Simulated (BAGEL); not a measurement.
# doublet [BSiN2H5]+: levels of theory compared

We compute a comparison of 3 runs (ROHF/6-31G*, UHF/6-31G*, ROHF/cc-pVDZ) of doublet [BSiN2H5]+. 

Program for the calculation: BAGEL 1.2.2.

18 further runs of the same task are left out: 2 that didn't finish, 16 set aside as unsound or not needed.

## Step 1: Starting point

The species is [BSiN2H5]+ (9 atoms), meant as a doublet with charge +1. SMILES of the parent species: `N[SiH]1BN1`. The coordinates come from a PBE0-D4/def2-TZVP relaxation. This is one conformer, not always the lowest. That shape belongs to the parent species and isn't relaxed for this state.

Bond lengths: N1–Si2 1.702 Å, Si2–B3 1.914 Å, Si2–N4 1.755 Å, B3–N4 1.389 Å, N1–H5 1.006 Å, N1–H6 1.005 Å, Si2–H7 1.482 Å, B3–H8 1.190 Å, N4–H9 1.011 Å. Some angles: N1–Si2–B3 127.2°, N1–Si2–N4 121.8°, B3–Si2–N4 44.2°, Si2–B3–N4 61.8°, Si2–N4–B3 74.0°, N1–Si2–H7 105.5°, B3–Si2–H7 127.1°, N4–Si2–H7 113.4°, Si2–N1–H5 122.6°, Si2–N1–H6 123.2°.

## Step 2: The energy at ROHF/6-31G(d) (density fitting with qzvpp-jkfit, spherical functions) (run 1)

The input, job.json:

```json
{ "bagel" : [

{
  "title" : "molecule",
  "basis" : "6-31gs.json",
  "df_basis" : "qzvpp-jkfit",
  "angstrom" : true,
  "geometry" : [
    { "atom" : "N", "xyz" : [      -0.637800,       1.588100,       0.218200 ] },
    { "atom" : "Si", "xyz" : [       0.258900,       0.175500,       0.530500 ] },
    { "atom" : "B", "xyz" : [      -0.233900,      -1.625800,       0.110200 ] },
    { "atom" : "N", "xyz" : [       0.650500,      -0.971600,      -0.738400 ] },
    { "atom" : "H", "xyz" : [      -0.221300,       2.503300,       0.212900 ] },
    { "atom" : "H", "xyz" : [      -1.561800,       1.577300,      -0.177300 ] },
    { "atom" : "H", "xyz" : [       1.441200,       0.620900,       1.305200 ] },
    { "atom" : "H", "xyz" : [      -0.741300,      -2.702400,       0.114400 ] },
    { "atom" : "H", "xyz" : [       1.134000,      -1.211600,      -1.592900 ] }
  ]
},

{ "title" : "rohf", "charge" : 1, "nopen" : 1 },

{ "title" : "print", "file" : "orbitals.molden", "orbitals" : true }

]}
```

The basis set 6-31G* is read from a file made from the Basis Set Exchange's data (not shown).

Started as:

```bash
$ BAGEL_NUM_THREADS=1 BAGEL job.json > job.out
```

Output:

```text
* using 1 threads per process

  ===============================================================
  ===============================================================

  *** Geometry ***

  { "atom" : "N", "xyz" : [     -1.205267,      3.001074,      0.412338 ] },
  { "atom" : "Si", "xyz" : [      0.489250,      0.331647,      1.002500 ] },
  { "atom" : "B", "xyz" : [     -0.442007,     -3.072317,      0.208248 ] },
  { "atom" : "N", "xyz" : [      1.229267,     -1.836058,     -1.395374 ] },
  { "atom" : "H", "xyz" : [     -0.418196,      4.730551,      0.402323 ] },
  { "atom" : "H", "xyz" : [     -2.951374,      2.980665,     -0.335048 ] },
  { "atom" : "H", "xyz" : [      2.723473,      1.173331,      2.466471 ] },
  { "atom" : "H", "xyz" : [     -1.400854,     -5.106796,      0.216185 ] },
  { "atom" : "H", "xyz" : [      2.142949,     -2.289592,     -3.010145 ] },

  Number of auxiliary basis functions:      447

  Since a DF basis is specified, we compute 2- and 3-index integrals:
    o Being stored without compression. Storage requirement is 0.018 GB

  Number of basis functions:       70
  Number of electrons      :       38

    * METHOD: MOLECULE                             0.20

  *** Open-shell HF ***

  === Nuclear Repulsion ===
   149.9626743324

      * DIIS with orbital gradients will be used.

  === ROHF iteration (6-31gs.json) ===
      0       -424.85797103          0.05140023           0.08
      1       -425.02637141          0.03430113           0.08
      2       -425.08230192          0.02254568           0.08
      3       -425.12440456          0.00193492           0.08
      4       -425.12510367          0.00096380           0.08
      5       -425.12535630          0.00039495           0.08
      6       -425.12543394          0.00015652           0.08
      7       -425.12547389          0.00007927           0.08
      8       -425.12548782          0.00003959           0.08
      9       -425.12549203          0.00001575           0.08
     10       -425.12549499          0.00000785           0.08
     11       -425.12549592          0.00000467           0.08
     12       -425.12549593          0.00000251           0.09
     13       -425.12549594          0.00000133           0.09
     14       -425.12549597          0.00000061           0.08
     15       -425.12549597          0.00000029           0.08
     16       -425.12549598          0.00000017           0.08
     17       -425.12549598          0.00000008           0.08
     18       -425.12549598          0.00000005           0.08
     19       -425.12549598          0.00000003           0.08
     20       -425.12549598          0.00000001           0.08
     21       -425.12549599          0.00000001           0.08
    * SCF iteration converged.

    * S^2 (ROHF) is 0.7500

    * Permanent dipole moment:
           (    0.156925,     0.491329,     0.162049) a.u.

    * METHOD: ROHF                                 1.94

    * METHOD: PRINT                                0.01

  ===============================================================
```

It took 2.3 s on 1 thread of Arm Neoverse V1, shared host; peak memory 0.094 GiB.

## Step 3: A single-point energy at UHF/6-31G(d) (density fitting with qzvpp-jkfit, spherical functions) (run 2)

The input, input.json:

```json
{ "bagel" : [

{
  "title" : "molecule",
  "basis" : "6-31gs.json",
  "df_basis" : "qzvpp-jkfit",
  "angstrom" : "true",
  "geometry" : [
    { "atom" : "N", "xyz" : [      -0.637800,       1.588100,       0.218200 ] },
    { "atom" : "Si", "xyz" : [       0.258900,       0.175500,       0.530500 ] },
    { "atom" : "B", "xyz" : [      -0.233900,      -1.625800,       0.110200 ] },
    { "atom" : "N", "xyz" : [       0.650500,      -0.971600,      -0.738400 ] },
    { "atom" : "H", "xyz" : [      -0.221300,       2.503300,       0.212900 ] },
    { "atom" : "H", "xyz" : [      -1.561800,       1.577300,      -0.177300 ] },
    { "atom" : "H", "xyz" : [       1.441200,       0.620900,       1.305200 ] },
    { "atom" : "H", "xyz" : [      -0.741300,      -2.702400,       0.114400 ] },
    { "atom" : "H", "xyz" : [       1.134000,      -1.211600,      -1.592900 ] }
  ]
},

{
  "title" : "uhf",
  "charge" : 1,
  "nopen" : 1
},

{
  "title" : "print",
  "file" : "orbitals.molden",
  "orbitals" : "true"
}

]}
```

The basis set 6-31G* is read from a file made from the Basis Set Exchange's data (not shown).

Started as:

```bash
$ BAGEL_NUM_THREADS=1 BAGEL input.json > input.out
```

Output:

```text
* using 1 threads per process

  ===============================================================
  ===============================================================

  *** Geometry ***

  { "atom" : "N", "xyz" : [     -1.205267,      3.001074,      0.412338 ] },
  { "atom" : "Si", "xyz" : [      0.489250,      0.331647,      1.002500 ] },
  { "atom" : "B", "xyz" : [     -0.442007,     -3.072317,      0.208248 ] },
  { "atom" : "N", "xyz" : [      1.229267,     -1.836058,     -1.395374 ] },
  { "atom" : "H", "xyz" : [     -0.418196,      4.730551,      0.402323 ] },
  { "atom" : "H", "xyz" : [     -2.951374,      2.980665,     -0.335048 ] },
  { "atom" : "H", "xyz" : [      2.723473,      1.173331,      2.466471 ] },
  { "atom" : "H", "xyz" : [     -1.400854,     -5.106796,      0.216185 ] },
  { "atom" : "H", "xyz" : [      2.142949,     -2.289592,     -3.010145 ] },

  Number of auxiliary basis functions:      447

  Since a DF basis is specified, we compute 2- and 3-index integrals:
    o Being stored without compression. Storage requirement is 0.018 GB

  Number of basis functions:       70
  Number of electrons      :       38

    * METHOD: MOLECULE                             0.20

  *** Open-shell HF ***

  === Nuclear Repulsion ===
   149.9626743324

      * DIIS with orbital gradients will be used.

  === UHF iteration (6-31gs.json) ===
      0       -424.85797103          0.05140023           0.08
      1       -425.02979163          0.03409800           0.08
      2       -425.08603079          0.02226623           0.08
      3       -425.12671086          0.00173145           0.08
      4       -425.12745011          0.00085373           0.08
      5       -425.12761908          0.00033839           0.08
[... 21 lines of this table left out ...]
     27       -425.12776978          0.00000001           0.09
     28       -425.12776978          0.00000001           0.08
    * SCF iteration converged.

    * S^2 (UHF) is 0.7603

    * Permanent dipole moment:
           (    0.163696,     0.462051,     0.177271) a.u.

    * METHOD: UHF                                  2.57

    * METHOD: PRINT                                0.01

  ===============================================================
```

Wall time 2.9 s (1 thread of Arm Neoverse V1, shared host); peak memory 0.094 GiB.

## Step 4: The energy at ROHF/cc-pVDZ (density fitting with qzvpp-jkfit) (run 3)

The input, hf.json:

```json
{ "bagel" : [

{
  "title" : "molecule",
  "basis" : "cc-pvdz.json",
  "df_basis" : "qzvpp-jkfit",
  "angstrom" : true,
  "geometry" : [
    { "atom" : "N", "xyz" : [   -0.637800,    1.588100,    0.218200 ] },
    { "atom" : "Si", "xyz" : [    0.258900,    0.175500,    0.530500 ] },
    { "atom" : "B", "xyz" : [   -0.233900,   -1.625800,    0.110200 ] },
    { "atom" : "N", "xyz" : [    0.650500,   -0.971600,   -0.738400 ] },
    { "atom" : "H", "xyz" : [   -0.221300,    2.503300,    0.212900 ] },
    { "atom" : "H", "xyz" : [   -1.561800,    1.577300,   -0.177300 ] },
    { "atom" : "H", "xyz" : [    1.441200,    0.620900,    1.305200 ] },
    { "atom" : "H", "xyz" : [   -0.741300,   -2.702400,    0.114400 ] },
    { "atom" : "H", "xyz" : [    1.134000,   -1.211600,   -1.592900 ] }
  ]
},
{ "title" : "rohf", "charge" : 1, "nopen" : 1 },
{ "title" : "print", "file" : "orbitals.molden", "orbitals" : true }

]}
```

The basis set cc-pVDZ is read from a file made from the Basis Set Exchange's data (not shown).

Started as:

```bash
$ BAGEL_NUM_THREADS=1 BAGEL hf.json > hf.out
```

Output:

```text
* using 1 threads per process

  ===============================================================
  ===============================================================

  *** Geometry ***

  { "atom" : "N", "xyz" : [     -1.205267,      3.001074,      0.412338 ] },
  { "atom" : "Si", "xyz" : [      0.489250,      0.331647,      1.002500 ] },
  { "atom" : "B", "xyz" : [     -0.442007,     -3.072317,      0.208248 ] },
  { "atom" : "N", "xyz" : [      1.229267,     -1.836058,     -1.395374 ] },
  { "atom" : "H", "xyz" : [     -0.418196,      4.730551,      0.402323 ] },
  { "atom" : "H", "xyz" : [     -2.951374,      2.980665,     -0.335048 ] },
  { "atom" : "H", "xyz" : [      2.723473,      1.173331,      2.466471 ] },
  { "atom" : "H", "xyz" : [     -1.400854,     -5.106796,      0.216185 ] },
  { "atom" : "H", "xyz" : [      2.142949,     -2.289592,     -3.010145 ] },

  Number of auxiliary basis functions:      447

  Since a DF basis is specified, we compute 2- and 3-index integrals:
    o Being stored without compression. Storage requirement is 0.026 GB

  Number of basis functions:       85
  Number of electrons      :       38

    * METHOD: MOLECULE                             0.21

  *** Open-shell HF ***

  === Nuclear Repulsion ===
   149.9626743324

      * DIIS with orbital gradients will be used.

  === ROHF iteration (cc-pvdz.json) ===
      0       -424.84364306          0.03889324           0.10
      1       -425.03861023          0.02884091           0.10
      2       -425.10359384          0.01766001           0.10
      3       -425.15218119          0.00203048           0.10
      4       -425.15318983          0.00091815           0.10
      5       -425.15354096          0.00040506           0.10
[... 15 lines of this table left out ...]
     21       -425.15374683          0.00000001           0.10
     22       -425.15374683          0.00000001           0.10
    * SCF iteration converged.

    * S^2 (ROHF) is 0.7500

    * Permanent dipole moment:
           (    0.127259,     0.475520,     0.192705) a.u.

    * METHOD: ROHF                                 2.50

    * METHOD: PRINT                                0.02

  ===============================================================
```

Run time: 2.9 s. Hardware: 1 thread of Arm Neoverse V1, shared host; peak memory 0.11 GiB.

## Step 5: All runs side by side

| run | level | energy (Eh) | ⟨S²⟩ | wall time |
| --- | --- | --- | --- | --- |
| 1 | ROHF/6-31G* (density fitting with qzvpp-jkfit, spherical functions) | -425.125496 | 0.750 | 2.3 s |
| 2 | UHF/6-31G* (density fitting with qzvpp-jkfit, spherical functions) | -425.127770 | 0.760 | 2.9 s |
| 3 | ROHF/cc-pVDZ (density fitting with qzvpp-jkfit) | -425.153747 | 0.750 | 2.9 s |

## Step 6: Outcome

| quantity | value |
| --- | --- |
| run 3: total energy | -425.15375 Eh |
| run 3: ⟨S²⟩ | 0.750 |

What this shows: Over the runs the total energy spans 0.769 eV. All runs together took 8.1 s, the longest 2.9 s.
